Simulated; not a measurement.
# Li2Si3: a trial structure relaxed, part 3 of 4

Aim: relax Li2Si3 from this start, A-type sesquioxide type (P-3m1, No. 164), and see where it ends.

DFT PBE, scalar-relativistic, plane waves, PAW.

## 4. Relaxing cell and atoms

Contents of input.yaml:

```yaml
crystal:
  lattice:
    - [4.0679816847, 0.0, 0.0]
    - [-2.0339908424, 3.5229754811, 0.0]
    - [0.0, 0.0, 5.0304602321]
  atoms:
    - { symbol: Li, position: [0.3333333333, 0.6666666667, 0.1444791664] }
    - { symbol: Li, position: [0.6666666667, 0.3333333333, 0.8555208336] }
    - { symbol: Si, position: [0.0, 0.0, 0.0] }
    - { symbol: Si, position: [0.3333333333, 0.6666666667, 0.634626979] }
    - { symbol: Si, position: [0.6666666667, 0.3333333333, 0.365373021] }
basis:
  ecutwfc: 420
kpoints:
  mp_grid: { grid: [12, 12, 8] }
hamiltonian:
  xc: pbe
scf:
  occupations: { method: gaussian, width: 0.1 }
output:
  forces: true
  stress: true
  eigenvalues: true
relax:
  adjacent_minimum: "off"
  f_tol: 0.01
  max_steps: 80
  cell: { stress_tol: 0.05 }
```

Launch:

```
$ dft run input.yaml --threads 1 --pin off --max-ram 2560MiB --backend cpu --events-out ev --progress --plain --runs-dir out
```

The log of the run:

```text
Warning: RAYON_NUM_THREADS=1 ignored (pool sized by the plan → 1); use --threads N
Engine: dft, aarch64-unknown-linux-gnu
Pseudopotentials: kind: paw
Pseudopotential: Li, paw, valence charge 3, recommended cutoff 420 eV (normal), Li.paw
Pseudopotential: Si, paw, valence charge 4, recommended cutoff 420 eV (normal), Si.paw
Functional definition: PBE
  parameter kappa = 0.804
  parameter beta = 0.06672455060314922
  exchange = pbe_x(kappa = kappa, mu = beta*pi^2/3)
  correlation = pbe_c(beta = beta)
Crystal: 5 atoms, lattice volume = 72.094 Å³
Basis set: ecut = 420 eV, 1397 PW (Γ), exchange–correlation on 60×60×72 points (8 copies of the dense FFT grid, shifted against one another)
Bands: 14, of which v1, the nominal top of the filled ones, is band 9 counted from 1 (8 counted from 0)
Symmetry: 12 space group operations
Space group: P-3m1 (ITA 164), of the structure as read, at distance tolerance 4.2e-5 Å
k-points: 131 of 1152
Non-local potential: Li, projectors of the file, l = 0: 3, l = 1: 2, l = 2: 1
Non-local potential: Si, projectors of the file, l = 0: 2, l = 1: 2, l = 2: 2
PAW form: soft (Blöchl's): semilocal exchange-correlation on the pseudo side does not see the compensation charge
PAW one-centre angular grid: Li, 110 points (default); XC on 64 Gauss nodes
PAW one-centre angular grid: Si, 110 points (default); XC on 64 Gauss nodes
Initial density: superposition of atomic densities (neutral atoms: chi_scale 0, normalization atom), corrected by the library's trained network
Initial wavefunctions: pseudopotential atomic-orbital guess
Functional: x = pbe(κ = 0.804, μ = 0.2195149727645171), c = pbe(β = 0.06672455060314922)
SCF iter   1: F=—  HF=-2316.042774 eV  |F-HF|=—  |Δ(HF+E_count)|=         —  Δρ=1.53e-3  dr2=4.06e-3  ethr=1.77e-3  ⟨swp⟩=6.0  Hψ=11656  notcnv=0
preconditioner: auto → none  [metal: Δε(μ)=0.009 eV  Ē_g=7.592 eV  σ=0.100 eV  W_gap=0.05  n_scr=8 (ndim 8)  ℏωp=16.4 eV  f_vac=0.000  D(μ)=1.87/eV (n_scr^D=8)  sad-step TF]
SCF iter   2: F=—  HF=-2316.042593 eV  |F-HF|=—  |Δ(HF+E_count)|=   1.81e-4  Δρ=1.02e-3  dr2=2.03e-3  ethr=2.26e-5  ⟨swp⟩=1.0  Hψ=2882  notcnv=0
SCF iter   3: F=—  HF=-2316.042247 eV  |F-HF|=—  |Δ(HF+E_count)|=   3.47e-4  Δρ=1.33e-4  dr2=2.81e-5  ethr=1.13e-5  ⟨swp⟩=2.4  Hψ=2309  notcnv=0
SCF iter   4: F=—  HF=-2316.042284 eV  |F-HF|=—  |Δ(HF+E_count)|=   3.74e-5  Δρ=4.96e-5  dr2=2.65e-6  ethr=1.56e-7  ⟨swp⟩=2.1  Hψ=2538  notcnv=0
iter 5 did not close the SCF: its close was put off for the readings that it lacked (scf_convergence_deferred on its scf_iter line)
SCF iter   5: F=-2316.042285 eV  HF=-2316.042285 eV  |F-HF|=3.27e-8  |Δ(HF+E_count)|=   6.27e-7  Δρ=9.15e-6  dr2=5.83e-8  ethr=1.47e-8  ⟨swp⟩=2.0  Hψ=2495  notcnv=0
SCF iter   6: F=-2316.042285 eV  HF=-2316.042285 eV  |F-HF|=1.79e-9  |Δ(HF+E_count)|=   4.87e-8  Δρ=1.64e-6  dr2=1.59e-9  ethr=3.24e-10  ⟨swp⟩=4.2  Hψ=8039  notcnv=0
SCF 1 converged in 6 iterations: F = -2316.042285 eV  dr2 = 1.59e-9
relax step   1: F+E_penalty+E_count = -2316.04228475 eV  Δ(F+E_penalty+E_count) = +0.000e0 eV  max|allowed force component| = 4.127e-2 eV/Å  Δτ_max = 0.0000 Å  P = +0.100 GPa  Ω = 72.094 Å³  (6 SCF iters, dr2 threshold 1.00e-7 eV, accepted)
Crystal: 5 atoms, lattice volume = 72.161 Å³
Initial density: handed on by an earlier stage of this run
Initial wavefunctions: those handed on with the density
iter 1 solved again at ethr=7.53e-8 eV; its pass at ethr=3.10e-3 eV (dr2=1.36e-5 eV) is discarded
SCF iter   1: F=—  HF=-2316.042477 eV  |F-HF|=—  |Δ(HF+E_count)|=         —  Δρ=1.42e-4  dr2=1.45e-5  ethr=7.53e-8  ⟨swp⟩=2.2  Hψ=11971  notcnv=0
preconditioner: auto → none  [metal: Δε(μ)=0.014 eV  Ē_g=7.587 eV  σ=0.100 eV  W_gap=0.08  n_scr=8 (ndim 8)  ℏωp=16.4 eV  f_vac=0.000  D(μ)=1.89/eV (n_scr^D=20)]
SCF iter   2: F=—  HF=-2316.042509 eV  |F-HF|=—  |Δ(HF+E_count)|=   3.15e-5  Δρ=6.52e-5  dr2=2.33e-6  ethr=7.53e-8  ⟨swp⟩=1.9  Hψ=2618  notcnv=0
iter 3 did not close the SCF: its close was put off for the readings that it lacked (scf_convergence_deferred on its scf_iter line)
SCF iter   3: F=-2316.042509 eV  HF=-2316.042509 eV  |F-HF|=3.44e-9  |Δ(HF+E_count)|=   9.67e-8  Δρ=8.96e-6  dr2=4.46e-8  ethr=1.30e-8  ⟨swp⟩=1.1  Hψ=1958  notcnv=0
iter 4 did not close the SCF: its close was put off for the readings that it lacked (scf_convergence_deferred on its scf_iter line)
SCF iter   4: F=-2316.042509 eV  HF=-2316.042509 eV  |F-HF|=5.03e-9  |Δ(HF+E_count)|=   8.65e-9  Δρ=1.60e-6  dr2=6.46e-9  ethr=2.48e-10  ⟨swp⟩=2.2  Hψ=2571  notcnv=0
iter 5 did not close the SCF: its close was put off for the readings that it lacked (scf_convergence_deferred on its scf_iter line)
SCF iter   5: F=-2316.042509 eV  HF=-2316.042509 eV  |F-HF|=9.09e-12  |Δ(HF+E_count)|=   1.52e-9  Δρ=4.18e-7  dr2=8.06e-11  ethr=3.59e-11  ⟨swp⟩=2.1  Hψ=2540  notcnv=0
SCF iter   6: F=-2316.042509 eV  HF=-2316.042509 eV  |F-HF|=1.82e-12  |Δ(HF+E_count)|=  3.23e-11  Δρ=6.27e-8  dr2=3.65e-12  ethr=1.00e-12  ⟨swp⟩=1.0  Hψ=5133  notcnv=0
SCF 2 converged in 6 iterations: F = -2316.042509 eV  dr2 = 3.65e-12
relax step   2: F+E_penalty+E_count = -2316.04250875 eV  Δ(F+E_penalty+E_count) = -2.240e-4 eV  max|allowed force component| = 7.423e-3 eV/Å  Δτ_max = 0.0043 Å  P = +0.028 GPa  Ω = 72.161 Å³  energy of the carried Pulay correction = -7.212e-6 eV  (6 SCF iters, dr2 threshold 1.06e-7 eV, accepted)
Initial wavefunctions: pseudopotential atomic-orbital guess (no wavefunctions were taken with the density)
iter 1 solved again at ethr=2.61e-8 eV; its pass at ethr=3.10e-3 eV (dr2=4.70e-6 eV) is discarded
SCF iter   1: F=—  HF=-2316.042480 eV  |F-HF|=—  |Δ(HF+E_count)|=         —  Δρ=8.53e-6  dr2=2.44e-9  ethr=2.61e-8  ⟨swp⟩=3.2  Hψ=16688  notcnv=0
preconditioner: auto → none  [metal: Δε(μ)=0.015 eV  Ē_g=7.587 eV  σ=0.100 eV  W_gap=0.08  n_scr=8 (ndim 8)  ℏωp=16.4 eV  f_vac=0.000  D(μ)=1.89/eV (n_scr^D=20)]
SCF iter   2: F=—  HF=-2316.042515 eV  |F-HF|=—  |Δ(HF+E_count)|=   3.50e-5  Δρ=4.27e-6  dr2=8.85e-10  ethr=1.35e-11  ⟨swp⟩=3.6  Hψ=4234  notcnv=0
SCF iter   3: F=—  HF=-2316.042515 eV  |F-HF|=—  |Δ(HF+E_count)|=   5.01e-8  Δρ=2.76e-6  dr2=2.19e-10  ethr=4.91e-12  ⟨swp⟩=1.5  Hψ=2141  notcnv=0
iter 4 did not close the SCF: its close was put off for the readings that it lacked (scf_convergence_deferred on its scf_iter line)
SCF iter   4: F=-2316.042515 eV  HF=-2316.042515 eV  |F-HF|=5.64e-10  |Δ(HF+E_count)|=   3.60e-8  Δρ=3.55e-7  dr2=2.86e-11  ethr=1.22e-12  ⟨swp⟩=2.5  Hψ=3094  notcnv=0
iter 5 did not close the SCF: its close was put off for the readings that it lacked (scf_convergence_deferred on its scf_iter line)
SCF iter   5: F=-2316.042515 eV  HF=-2316.042515 eV  |F-HF|=4.55e-13  |Δ(HF+E_count)|=  5.77e-10  Δρ=2.63e-8  dr2=2.89e-13  ethr=1.00e-12  ⟨swp⟩=1.0  Hψ=1840  notcnv=0
SCF iter   6: F=-2316.042515 eV  HF=-2316.042515 eV  |F-HF|=0.00e0  |Δ(HF+E_count)|=  1.36e-12  Δρ=1.26e-8  dr2=7.20e-14  ethr=1.00e-12  ⟨swp⟩=2.2  Hψ=5091  notcnv=0
SCF 3 converged in 6 iterations: F = -2316.042515 eV  dr2 = 7.20e-14
relax step   3: F+E_penalty+E_count = -2316.04251521 eV  Δ(F+E_penalty+E_count) = -6.462e-6 eV  max|allowed force component| = 7.424e-3 eV/Å  Δτ_max = 0.0000 Å  P = +0.028 GPa  Ω = 72.161 Å³  stress off target by 4.69e-2 GPa  SCF on the basis re-selected at this cell (its energy is not comparable with the rows above)  (6 SCF iters)
basis re-selected at this cell: Δ(F+E_penalty+E_count) = -6.462e-6 eV, ΔP = +0.000 GPa vs the last step (what re-selecting the basis moved, of the pressure what is left beyond the Pulay correction that the steps carried, after the strain that the cell walked since its last selection, with what the two solves' SCF thresholds leave and, on support functions, any second-order correction that the steps lacked; it is no measure of the basis error at this ecutwfc). This SCF's stress stands 4.69e-2 GPa from its target on what of the cell is left free (relax.cell.stress_tol is 5.00e-2 GPa) and its largest allowed force component is 7.42e-3 eV/Å (relax.f_tol is 1.00e-2 eV/Å): within both
SCF converged after 6 iterations
Free energy (F): -2316.042515 eV
Harris-Foulkes:  -2316.042515 eV  (|F-HF|=0.00e0)
Internal energy: -2316.033065 eV  (E = F + TS)
E sigma→0 (E₀):  -2316.037790 eV
Entropy (-TS):   -0.009450 eV (-1.890 meV/atom)
Fermi energy:    6.837971 eV
--- Per-component energies (eV) ---
  E_band       = -123.349549
  E_kinetic    = 163.615156
  E_local      = -260.462028  (includes V_loc(G=0)·N_el)
  E_nonlocal   = 10.836101
  E_hartree    = 81.288474
  E_xc         = -187.446865
  E_vxc        = -168.439674  (∫ρ·V_xc dr)
  E_paw        = -1578.977514  (= ΣΔE_a)
  E_vpaw       = -31.476096  (= ΣTr[D̂ρ^β])
  E_aug_tail   = 0.000045  (compensation charges beyond the density's cutoff)
  E_ewald      = -544.886435
  E_smearing   = -0.009450  (= −TS)
  E_closure    = 0.000000  (closes the sum)
  Σ components = -2316.042515   (vs F -2316.042515, Δ=0.00e0)
--- Forces (eV/Å), atoms counted from 1 ---
  atom   1  Li    -0.00000000    -0.00000000     0.00317608
  atom   2  Li    -0.00000000     0.00000000    -0.00317608
  atom   3  Si    -0.00000000     0.00000000     0.00000000
  atom   4  Si    -0.00000000     0.00000000     0.00742404
  atom   5  Si     0.00000000    -0.00000000    -0.00742404
  max |Σ_I F_I| component: 1.50e-17 eV/Å
--- Stress (GPa, compression-positive) ---
        0.046855      -0.000000      -0.000000
       -0.000000       0.046855       0.000000
       -0.000000       0.000000      -0.008971
  P = ⅓ Tr σ = 0.0282 GPa (0.282 kbar)
--- Band table (eV; the first three rows and the last of 131) ---
  k-point 0: bands = ["-38.7142", "-38.6802", "-4.2535", "0.2728", "0.9919", "5.7146", "5.7146", "6.2820", "6.2820", "7.7579", "8.1462", "10.8252", "10.8252", "10.9097"]
  k-point 1: bands = ["-38.7141", "-38.6802", "-4.1828", "-0.5284", "1.9263", "5.7732", "5.7732", "6.3455", "6.3455", "7.5477", "8.3852", "10.1460", "10.1460", "10.7130"]
  k-point 2: bands = ["-38.7140", "-38.6803", "-3.9741", "-1.4582", "3.2454", "5.9292", "5.9292", "6.5334", "6.5334", "7.2377", "8.7124", "9.1807", "9.1807", "10.1698"]
  k-point 130: bands = ["-38.6964", "-38.6964", "-0.8292", "-0.8292", "-0.6441", "2.2912", "2.4901", "2.4901", "9.5321", "9.6642", "9.6642", "10.8925", "10.8925", "11.0942"]
--- Relaxed structure (2 steps of the walk, 2 accepted, 1 SCFs on fresh bases) ---
  F+E_penalty+E_count = -2316.04251521 eV   max|allowed force component| = 7.424e-3 eV/Å   (the final SCF, on the basis selected at the relaxed cell)
  cell:  # Å, volume = 72.1610 Å³
    - [4.068800776708045, 2.887319864703552e-11, 2.0640264775006864e-19]
    - [-2.0344003883790274, 3.523684835552585, -1.5109722496978832e-19]
    - [2.552372138770997e-19, -6.839060533479108e-20, 5.033143390985465]
  atoms:
    - { symbol: Li, position: [0.3333333333333333, 0.6666666666666667, 0.14461632885727363] }
    - { symbol: Li, position: [0.6666666666666665, 0.33333333333333337, 0.8553836711427263] }
    - { symbol: Si, position: [7.166959648141325e-36, 1.275579850334604e-35, 3.448438902085575e-20] }
    - { symbol: Si, position: [0.3333333333333333, 0.6666666666666667, 0.6354729765991265] }
    - { symbol: Si, position: [0.6666666666666665, 0.33333333333333337, 0.36452702340087356] }
```

It took 21 s on 1 thread of Arm Neoverse V2, shared host; peak memory 0.42 GiB.

Step by step:

```
step  energy from step 1 (eV/cell)  largest force component (eV/Å)  pressure (GPa)  volume (Å³)
   1                        0.0000                          0.0413            0.10        72.09
   2                       -0.0002                          0.0074            0.03        72.16
   3                       -0.0002                          0.0074            0.03        72.16
```

Step 1 is the start. Step 3 repeats the geometry before it on a plane-wave basis chosen anew for that cell, so its energy need not be comparable with the rows above.

|  | before | after | change |
| --- | --- | --- | --- |
| a (Å) | 4.068 | 4.069 | 0.0 % |
| b (Å) | 4.068 | 4.069 | 0.0 % |
| c (Å) | 5.030 | 5.033 | +0.1 % |
| volume (Å³/atom) | 14.42 | 14.43 | +0.1 % |
| shortest distance (Å) | 2.459 | 2.459 | 0.0 % |
| space group (0.01 Å) | P-3m1 | P-3m1 | same |

Forces and stress were held to the start's 12 operations: a distortion of lower symmetry was not tested.

## 5. The same system, input altered

Contents of input.yaml:

```yaml
crystal:
  lattice:
    - [4.0688007767, 0.0, 0.0]
    - [-2.0344003884, 3.5236848356, 0.0]
    - [0.0, 0.0, 5.033143391]
  atoms:
    - { symbol: Li, position: [0.3333333333, 0.6666666667, 0.1446163289] }
    - { symbol: Li, position: [0.6666666667, 0.3333333333, 0.8553836711] }
    - { symbol: Si, position: [0.0, 0.0, 0.0] }
    - { symbol: Si, position: [0.3333333333, 0.6666666667, 0.6354729766] }
    - { symbol: Si, position: [0.6666666667, 0.3333333333, 0.3645270234] }
basis:
  ecutwfc: 420
kpoints:
  mp_grid: { grid: [12, 12, 8] }
hamiltonian:
  xc: pbe
scf:
  occupations: { method: fermi_dirac, width: 0.3 }
  n_extra_bands: 0
  max_iter: 100
output:
  forces: true
  eigenvalues: true
  stress: true
```

Launch:

```
$ dft run input.yaml --threads 1 --pin off --max-ram 2560MiB --backend cpu --events-out ev --progress --plain --runs-dir out
```

The log of the run:

```text
Error: inconsistent input (scf.n_extra_bands, scf.occupations.method): n_bands = 9 leaves no empty band above the 9 bands per channel that the deck's 18 electrons occupy, and the occupations search for the Fermi level (a smearing at a finite width, or tetrahedra): a level found among occupied bands alone can fill a metal as an insulator; raise scf.n_extra_bands until at least 10 bands are solved (omitted, it auto-derives to 15) (see scf.n_extra_bands in the input reference)
```

It took 0.05 s on 1 thread of Arm Neoverse V2, shared host; peak memory 0.069 GiB.

## 6. Why it ended so

The run ended at the input check. Its message: «inconsistent input (scf.n_extra_bands, scf.occupations.method): n_bands = 9 leaves no empty band above the 9 bands per channel that the deck's 18 electrons occupy ...»

In the input, scf.occupations.method is fermi_dirac; scf.occupations.width is 0.3; scf.n_extra_bands is 0. The band count leaves no room above the highest filled state.


## 7. Reference for the rattle test

Contents of input.yaml:

```yaml
crystal:
  lattice:
    - [4.0688007767, 0.0, 0.0]
    - [-2.0344003884, 3.5236848356, 0.0]
    - [0.0, 0.0, 5.033143391]
  atoms:
    - { symbol: Li, position: [0.3333333333, 0.6666666667, 0.1446163289] }
    - { symbol: Li, position: [0.6666666667, 0.3333333333, 0.8553836711] }
    - { symbol: Si, position: [0.0, 0.0, 0.0] }
    - { symbol: Si, position: [0.3333333333, 0.6666666667, 0.6354729766] }
    - { symbol: Si, position: [0.6666666667, 0.3333333333, 0.3645270234] }
basis:
  ecutwfc: 420
kpoints:
  mp_grid: { grid: [6, 6, 6] }
hamiltonian:
  xc: pbe
scf:
  occupations: { method: gaussian, width: 0.1 }
output:
  forces: true
  stress: true
  eigenvalues: true
```

Launch:

```
$ dft run input.yaml --threads 1 --pin off --max-ram 2560MiB --backend cpu --events-out ev --progress --plain --runs-dir out
```

The log of the run, cut to the lines that bear on the results:

```text
Warning: RAYON_NUM_THREADS=1 ignored (pool sized by the plan → 1); use --threads N
[...]
[... 4 set-up lines as earlier in the session ...]
[...]
Crystal: 5 atoms, lattice volume = 72.161 Å³
[...]
  atom   4  Si     0.00000000    -0.00000000    -0.04056062
  atom   5  Si     0.00000000     0.00000000     0.04056062
[...]
--- Stress (GPa, compression-positive) ---
        0.149947      -0.000000      -0.000000
       -0.000000       0.149947       0.000000
       -0.000000       0.000000      -0.163930
  P = ⅓ Tr σ = 0.0453 GPa (0.453 kbar)
--- Band table (eV; the first three rows and the last of 34) ---
  k-point 0: bands = ["-38.7089", "-38.6749", "-4.2556", "0.2729", "0.9861", "5.7126", "5.7126", "6.2805", "6.2805", "7.7586", "8.1406", "10.8219", "10.8219", "10.9071"]
[...]
```

Run time: 1.8 s. Hardware: 1 thread of Arm Neoverse V2, shared host; peak memory 0.32 GiB.

(Part 3 of 4 ends here.)
